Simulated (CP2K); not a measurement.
# BSbH4O (SMILES O[BH][SbH2]) at 3 levels

Aim: a comparison of 3 runs (PM3, GFN2-xTB, GFN1-xTB) of BSbH4O. 

The calculation is run with CP2K 2026.2.

2 further runs of the same task are left out: 1 that didn't finish, 1 set aside as unsound or not needed.

## 1. The system as given

BSbH4O: 7 atoms, total charge 0, spin state singlet. As SMILES, `O[BH][SbH2]`. The shape comes from GFN2-xTB, which is rough for such elements, and wasn't checked as a minimum. This is one conformer, not always the lowest.

Bond lengths: O1–B2 1.317 Å, B2–Sb3 2.235 Å, O1–H4 0.959 Å, B2–H5 1.171 Å, Sb3–H6 1.698 Å, Sb3–H7 1.681 Å. Angles: O1–B2–Sb3 124.2°, O1–B2–H5 115.6°, Sb3–B2–H5 120.1°, B2–O1–H4 119.2°, B2–Sb3–H6 92.9°, B2–Sb3–H7 93.6°, H6–Sb3–H7 89.2°.

## 2. A single-point energy at PM3 (run 1)

Contents of calc.inp:

```
&GLOBAL
  PROJECT calc
  RUN_TYPE ENERGY
  PRINT_LEVEL MEDIUM
&END GLOBAL
&FORCE_EVAL
  METHOD QS
  &DFT
    CHARGE 0
    MULTIPLICITY 1
    ! Quickstep
    &QS
      METHOD PM3
      EPS_DEFAULT 1.0E-12
      &SE
        &COULOMB
          CUTOFF [angstrom] 50
          RC_RANGE [angstrom] 0
        &END COULOMB
        &EXCHANGE
          CUTOFF [angstrom] 50
          RC_RANGE [angstrom] 0
        &END EXCHANGE
      &END SE
    &END QS
    ! cluster boundary conditions
    &POISSON
      PERIODIC NONE
      POISSON_SOLVER ANALYTIC
    &END POISSON
    &SCF
      SCF_GUESS ATOMIC
      EPS_SCF 1.0E-07
      MAX_SCF 30
      &OT ON
        MINIMIZER CG
        PRECONDITIONER FULL_ALL
      &END OT
      &OUTER_SCF
        EPS_SCF 1.0E-07
        MAX_SCF 5
      &END OUTER_SCF
    &END SCF
    &PRINT
      &MOMENTS
        PERIODIC F
        REFERENCE COM
        MAX_MOMENT 1
      &END MOMENTS
      &MO_CUBES
        NLUMO 3
        NHOMO -1
        WRITE_CUBE F
      &END MO_CUBES
      &HIRSHFELD OFF
      &END HIRSHFELD
    &END PRINT
  &END DFT
  ! atoms, cell and kinds
  &SUBSYS
    ! box in angstrom
    &CELL
      ABC [angstrom] 15.9 15 14.4
      PERIODIC NONE
    &END CELL
    &COORD
      UNIT bohr
      O     -2.6425174    -1.4079404    -1.1681531
      B     -0.1617228    -1.2126939    -1.1599706
      Sb     1.9461722     2.2113764     0.1343217
      H     -3.6395369    -0.0485282    -0.5018357
      H      0.9379278    -2.9436075    -1.9907320
      H     -0.1581134     2.8186021     2.4787916
      H      3.7177716     0.5827915     2.2075781
    &END COORD
    &TOPOLOGY
      &CENTER_COORDINATES
      &END CENTER_COORDINATES
    &END TOPOLOGY
  &END SUBSYS
&END FORCE_EVAL
```

Command:

```
OMP_NUM_THREADS=1 cp2k.psmp calc.inp > calc.out
```

What it wrote:

```text
CP2K| version string:                                       CP2K version 2026.2
[...]
 GLOBAL| Method name                                                        CP2K
[...]
 GLOBAL| Run type                                                         ENERGY
[...]
                             - Atoms:                                          7
[...]
                             - Spherical basis functions:                     16
[...]
 Number of electrons:                                                         18
[...]
     1 OT CG       0.15E+00    0.0     0.45609431       -17.5300829184 -1.75E+01
[...]
     8 OT CG       0.41E+00    0.0     0.00000005       -20.7221532460 -1.08E-12
  *** SCF run converged in     8 steps ***
  Core-core repulsion energy [eV]:                            724.41283498810515
  Core Hamiltonian energy [eV]:                              -856.03794648802966
  Two-electron integral energy [eV]:                         -864.50670962483468
  Electronic energy [eV]:                                   -1288.29130130044700
  Total energy [eV]:                                         -563.87846631234174
  Atomic reference energy [eV]:                               562.92888014990422
  Heat of formation [kcal/mol]:                               -21.89797885437369
[...]
 SE_DIPOLE| Moment [Debye]          1.39965170       0.52046833      -0.71806104
 SE_DIPOLE| Derivative [a.u.]       0.00000000       0.00000000       0.00000000
 *** WARNING in qs_scf_post_se.F:140 :: Printing of MO cube files not ***
 *** implemented for Semi-Empirical method.                           ***
 ENERGY| Total FORCE_EVAL ( QS ) energy [hartree]            -20.722153246038651
[...]
```

Wall time 0.62 s (1 thread of Arm Neoverse V1, shared host).

## 3. A single-point energy at GFN2-xTB (run 2)

Contents of qs.inp:

```
&GLOBAL
  PROJECT qs
  RUN_TYPE ENERGY
  PRINT_LEVEL MEDIUM
&END GLOBAL

&FORCE_EVAL
  METHOD Quickstep
  &DFT
    # Quickstep
    &QS
      METHOD XTB
      EPS_DEFAULT 1.0E-10
      &XTB
        GFN_TYPE TBLITE
        &TBLITE
          METHOD GFN2
        &END TBLITE
        CHECK_ATOMIC_CHARGES F
      &END XTB
    &END QS
    &POISSON
      PERIODIC NONE
      POISSON_SOLVER ANALYTIC
    &END POISSON
    &SCF
      SCF_GUESS ATOMIC
      EPS_SCF 1.0E-06
      MAX_SCF 60
      ADDED_MOS 4
      &DIAGONALIZATION
        ALGORITHM STANDARD
      &END DIAGONALIZATION
      &MIXING
        METHOD BROYDEN_MIXING
        ALPHA 0.4
      &END MIXING
      &SMEAR ON
        METHOD FERMI_DIRAC
        ELECTRONIC_TEMPERATURE [K] 300
      &END SMEAR
    &END SCF
    &PRINT
      &MOMENTS
        PERIODIC F
        REFERENCE COM
        MAX_MOMENT 1
      &END MOMENTS
      &MO ON
        ENERGIES T
        OCCUPATION_NUMBERS T
        NDIGITS 6
        &EACH
          QS_SCF 0
        &END EACH
        ADD_LAST NUMERIC
      &END MO
      &HIRSHFELD OFF
      &END HIRSHFELD
    &END PRINT
  &END DFT
  &SUBSYS
    &CELL
      ABC 13.9 13 12.4
      PERIODIC NONE
    &END CELL
    &COORD
      O     -1.398360    -0.745050    -0.618160
      B     -0.085580    -0.641730    -0.613830
      Sb     1.029870     1.170210     0.071080
      H     -1.925960    -0.025680    -0.265560
      H      0.496330    -1.557690    -1.053450
      H     -0.083670     1.491540     1.311720
      H      1.967360     0.308400     1.168200
    &END COORD
    &TOPOLOGY
      &CENTER_COORDINATES
      &END CENTER_COORDINATES
    &END TOPOLOGY
  &END SUBSYS
&END FORCE_EVAL
```

Command:

```
OMP_NUM_THREADS=1 cp2k.psmp -i qs.inp -o qs.out
```

What it wrote:

```text
CP2K| version string:                                       CP2K version 2026.2
[...]
 GLOBAL| Method name                                                        CP2K
[...]
 GLOBAL| Run type                                                         ENERGY
[...]
                             - Atoms:                                          7
[...]
                             - Spherical basis functions:                     21
[...]
 Number of electrons:                                                         18
[...]
  *** SCF run converged in    15 steps ***
[...]
  Fermi energy:                                                -0.25104626347365
[...]
 TB_DIPOLE| Moment [Debye]         -0.67984853       0.96608173      -0.58241841
 TB_DIPOLE| Derivative [a.u.]       0.00000000       0.00000000       0.00000000
[...]
 ENERGY| Total FORCE_EVAL ( QS ) energy [hartree]             -9.552877846563920
[...]
```

It took 0.26 s on 1 thread of Arm Neoverse V1, shared host.

## 4. Energy and forces at GFN1-xTB (run 3)

Contents of qs.inp:

```
&GLOBAL
    PROJECT qs
    RUN_TYPE ENERGY_FORCE
    PRINT_LEVEL MEDIUM
&END
&FORCE_EVAL
    METHOD Quickstep
    &DFT
        CHARGE 0
        MULTIPLICITY 1
        &QS
            METHOD XTB
            EPS_DEFAULT 1.0E-10
            &XTB
                GFN_TYPE 1
                CHECK_ATOMIC_CHARGES F
            &END
        &END
        &POISSON
            PERIODIC NONE
            POISSON_SOLVER ANALYTIC
        &END
        &SCF
            SCF_GUESS ATOMIC
            EPS_SCF 1.0E-06
            MAX_SCF 100
            ADDED_MOS 2
            &DIAGONALIZATION
                ALGORITHM STANDARD
            &END
            &MIXING
                METHOD BROYDEN_MIXING
                ALPHA 0.3
                NBUFFER 8
            &END
            &SMEAR ON
                METHOD FERMI_DIRAC
                ELECTRONIC_TEMPERATURE [K] 300
            &END
        &END
        &PRINT
            &MOMENTS
                PERIODIC F
                REFERENCE COM
                MAX_MOMENT 1
            &END
            &MO ON
                ENERGIES T
                OCCUPATION_NUMBERS T
                NDIGITS 6
                &EACH
                    QS_SCF 0
                &END
                ADD_LAST NUMERIC
            &END
            &HIRSHFELD OFF
            &END
        &END
    &END
    &SUBSYS
        &CELL
            ABC [angstrom] 13.9 13 12.4
            PERIODIC NONE
        &END
        &COORD
            O     -1.398360    -0.745050    -0.618160
            B     -0.085580    -0.641730    -0.613830
            Sb     1.029870     1.170210     0.071080
            H     -1.925960    -0.025680    -0.265560
            H      0.496330    -1.557690    -1.053450
            H     -0.083670     1.491540     1.311720
            H      1.967360     0.308400     1.168200
        &END
        &TOPOLOGY
            &CENTER_COORDINATES
            &END
        &END
    &END
    &PRINT
        &FORCES ON
        &END
    &END
&END
```

Command:

```
OMP_NUM_THREADS=1 cp2k.psmp -i qs.inp > qs.out 2>&1
```

What it wrote:

```text
CP2K| version string:                                       CP2K version 2026.2
[...]
 GLOBAL| Method name                                                        CP2K
[...]
 GLOBAL| Run type                                                   ENERGY_FORCE
[...]
                             - Atoms:                                          7
[...]
                             - Spherical basis functions:                     25
[...]
 Number of electrons:                                                         18
[...]
     1 NoMix/Diag. 0.30E+00    0.0     0.66366202       -10.6887928632 -1.07E+01
[...]
    32 Broy./Diag. 0.30E+00    0.0     0.00000026       -10.7896214073  1.01E-06
  *** SCF run converged in    32 steps ***
[...]
  Fermi energy:                                                -0.26785333079008
[...]
 TB_DIPOLE| Moment [Debye]         -0.02008645       1.58914150      -0.32230173
 TB_DIPOLE| Derivative [a.u.]       0.00000000       0.00000000       0.00000000
[...]
 ENERGY| Total FORCE_EVAL ( QS ) energy [hartree]            -10.789621528446112
 FORCES| Atomic forces [hartree/bohr]
 FORCES|   Atom     x               y               z               |f|
 FORCES|      1 -2.72476667E-02 -3.97680491E-03 -2.11190832E-03   2.76172134E-02
 FORCES|      2  2.25916610E-02  9.31449658E-03  8.69857277E-03   2.59385458E-02
 FORCES|      3  1.36036556E-03  1.11294505E-02 -2.00815159E-03   1.13906952E-02
 FORCES|      4 -1.80110298E-04  6.47218836E-04  7.12979212E-04   9.79628143E-04
 FORCES|      5  3.53489923E-03 -1.23046822E-02 -6.95051632E-03   1.45674429E-02
 FORCES|      6 -5.96074014E-04 -8.58211945E-04 -3.21978968E-04   1.09339034E-03
 FORCES|      7  5.36925248E-04 -3.95146688E-03  1.98100321E-03   4.45272422E-03
 FORCES| Sum     1.85506992E-16  1.76941795E-16 -1.99493200E-17
 FORCES| Total atomic force                                       2.57136575E-16
[...]
```

Wall time 0.36 s (1 thread of Arm Neoverse V1, shared host).

## 5. Overview of the runs

| run | level | SCF convergence threshold | iteration cap | energy (Eh) | dipole moment (D) | wall time |
| --- | --- | --- | --- | --- | --- | --- |
| 1 | PM3 | 1e-07 | 30 | -20.722153 | 1.66 | 0.62 s |
| 2 | GFN2-xTB | 1e-06 | 60 | -9.552878 | 1.32 | 0.26 s |
| 3 | GFN1-xTB | 1e-06 | 100 | -10.789622 | 1.62 | 0.36 s |

## 6. Outcome

| quantity | value |
| --- | --- |
| run 3: total energy | -10.78962 Eh |
| run 3: dipole moment (from atomic charges alone) | 1.62 D |
| run 3: HOMO energy | -10.25 eV |
| run 3: LUMO energy | -6.39 eV |
| run 3: HOMO–LUMO gap | 3.86 eV |
| run 3: dispersion energy | -4.75 kJ/mol |
| run 3: largest force on an atom | 1.420 eV/Å |

What this shows: The dipole moment (its size) runs from 1.32 D (GFN2-xTB) to 1.66 D (PM3). Some of these are taken from atomic charges alone. Force-field and semi-empirical energies have zeros of their own, so their totals don't compare. All runs together took 1.2 s, the longest 0.62 s.
